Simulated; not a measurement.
**C2H4AlNO: energies of removing a hydrogen, by script**

A script is to give energies of removing a hydrogen; the system is C2H4AlNO. SMILES: N=C1O[CH]1[AlH2].

Program: an electronic-structure code, driven from Python. Level of theory: PBE/6-31G*. These are calculated values, not measurements.

## 1. The system

Bond lengths: N1–C2 1.244 Å, C2–O3 1.479 Å, C2–C4 1.353 Å, O3–C4 1.292 Å, C4–Al5 2.060 Å, N1–H6 1.046 Å, C4–H7 1.084 Å, Al5–H8 1.567 Å, Al5–H9 1.628 Å. Angles: N1–C2–O3 150.3°, N1–C2–C4 155.4°, O3–C2–C4 54.1°, C2–N1–H6 126.1°, C2–O3–C4 58.0°, C2–C4–O3 67.9°, C2–C4–Al5 110.4°, C2–C4–H7 116.4°, O3–C4–Al5 110.2°, O3–C4–H7 117.7°, Al5–C4–H7 122.1°, C4–Al5–H8 118.8°, C4–Al5–H9 119.6°, H8–Al5–H9 121.5°.

No structure file is read: the coordinates are typed or built in the script.

## 2. The script

Contents of c2h4alno.py:

```python
"""Cost of removing each kind of hydrogen from C2H4AlNO, fragments frozen."""

import dft as az


def energy(molecule, charge=0, unpaired=0):
    calc = (
        molecule.calculation()
        .basis(gaussian="6-31G*")
        .functional("PBE")
    )
    if charge:
        calc = calc.charge(charge)
    if unpaired:
        calc = calc.spin("collinear", total=unpaired)
    return calc.run().report["free_energy_ev"]

def without(molecule, index):
    rest = az.Crystal.molecule()
    for i, site in enumerate(molecule.cartesian_sites):
        if i != index:
            rest = rest.atom(site.symbol, site.position_ang)
    return rest

geometry_ang = [
    ("N", (0.6052, 2.0337, 0.1616)),
    ("C", (0.7329, 0.8005, 0.064)),
    ("O", (1.3502, -0.4661, 0.5121)),
    ("C", (0.5643, -0.4119, -0.5121)),
    ("Al", (-1.2845, -1.1835, -0.0305)),
    ("H", (1.066, 2.6458, 0.8731)),
    ("H", (1.0056, -0.5441, -1.4929)),
    ("H", (-1.4854, -2.7376, -0.0652)),
    ("H", (-2.4658, -0.1831, 0.4728)),
]
geometry = az.Crystal.molecule()
for symbol, xyz in geometry_ang:
    geometry = geometry.atom(symbol, xyz)

whole = energy(geometry, 0)
hydrogen = energy(az.Crystal.molecule().atom("H", (0, 0, 0)), 0, 1)
print(f"E(molecule) = {whole:.5f} eV, E(H) = {hydrogen:.5f} eV")
for index in [5, 6, 8]:
    radical = energy(without(geometry, index), 0, 1)
    print(f"H{index}: homolysis {23.060548 * (radical + hydrogen - whole):.1f} kcal/mol")
```

## 3. The input behind the calls

The package turns the script's settings into the engine's input (first run):

```yaml
crystal:
  periodic: [false, false, false]
  atoms:
    - { symbol: "N", position_ang: [0.6052, 2.0337, 0.1616] }
    - { symbol: C, position_ang: [0.7329, 0.8005, 0.064] }
    - { symbol: O, position_ang: [1.3502, -0.4661, 0.5121] }
    - { symbol: C, position_ang: [0.5643, -0.4119, -0.5121] }
    - { symbol: Al, position_ang: [-1.2845, -1.1835, -0.0305] }
    - { symbol: H, position_ang: [1.066, 2.6458, 0.8731] }
    - { symbol: H, position_ang: [1.0056, -0.5441, -1.4929] }
    - { symbol: H, position_ang: [-1.4854, -2.7376, -0.0652] }
    - { symbol: H, position_ang: [-2.4658, -0.1831, 0.4728] }
basis:
  gaussian:
    orbitals: "6-31G*"
hamiltonian:
  xc: pbe
```

## 4. Running it

On the command line:

```console
$ python c2h4alno.py
```

Output:

```text
E(molecule) = -12258.32852 eV, E(H) = -13.53580 eV
H5: homolysis 89.9 kcal/mol
H6: homolysis 87.2 kcal/mol
H8: homolysis 80.6 kcal/mol
```

It took 15 s on 1 thread of Arm Neoverse V1, shared host; peak memory 0.2 GiB.

## 5. Inputs of later runs

The engine's inputs for some of the other runs:

Run 3, against run 1:

```diff
@@ -9 +8,0 @@
-    - { symbol: H, position_ang: [1.066, 2.6458, 0.8731] }
@@ -17,0 +17,3 @@
+magnetization:
+  spin_polarized: true
+  initial_magnetization: 1.0
```

Run 4, against run 1:

```diff
@@ -10 +9,0 @@
-    - { symbol: H, position_ang: [1.0056, -0.5441, -1.4929] }
@@ -17,0 +17,3 @@
+magnetization:
+  spin_polarized: true
+  initial_magnetization: 1.0
```

Run 5, against run 1:

```diff
@@ -12 +11,0 @@
-    - { symbol: H, position_ang: [-2.4658, -0.1831, 0.4728] }
@@ -17,0 +17,3 @@
+magnetization:
+  spin_polarized: true
+  initial_magnetization: 1.0
```

## 6. What the script built

Run 5 starts from these 8 atoms:

```xyz
8

N     0.605    2.034    0.162
C     0.733    0.800    0.064
O     1.350   -0.466    0.512
C     0.564   -0.412   -0.512
Al   -1.284   -1.183   -0.030
H     1.066    2.646    0.873
H     1.006   -0.544   -1.493
H    -1.485   -2.738   -0.065
```

## 7. The runs side by side

One row for each of the 5 runs:

| run | system | unpaired or total moment | energy (eV) | <S²> | SCF cycles | CPU time (s) |
| --- | --- | --- | --- | --- | --- | --- |
| 1 | C2H4AlNO | not set | -12258.3285 | 0.00 | 19 | 2.2 |
| 2 | H | 1 | -13.5358 | 0.75 | 8 | 0.04 |
| 3 | C2H3AlNO | 1 | -12240.8960 | 0.76 | 24 | 3.9 |
| 4 | C2H3AlNO | 1 | -12241.0119 | 0.75 | 25 | 4.4 |
| 5 | C2H3AlNO | 1 | -12241.2970 | 0.75 | 23 | 4 |

Totals carry meaning only in balanced differences at one level of theory.

## 8. Results

```
                                              quantity                               value
weakest bond to hydrogen among those tried (homolysis)  H8 (counted from 0), 80.6 kcal/mol
                                         runs compared                                   5
```

In words: The fragments aren't relaxed and zero-point energy is left out, so these aren't bond dissociation enthalpies. All 5 runs converged (8 to 25 cycles). What to keep in mind:
- The geometry is a force-field or estimated start, not a minimum of this method, and the basis set is short of its limit. All parts are taken at fixed geometry, without zero-point energy.
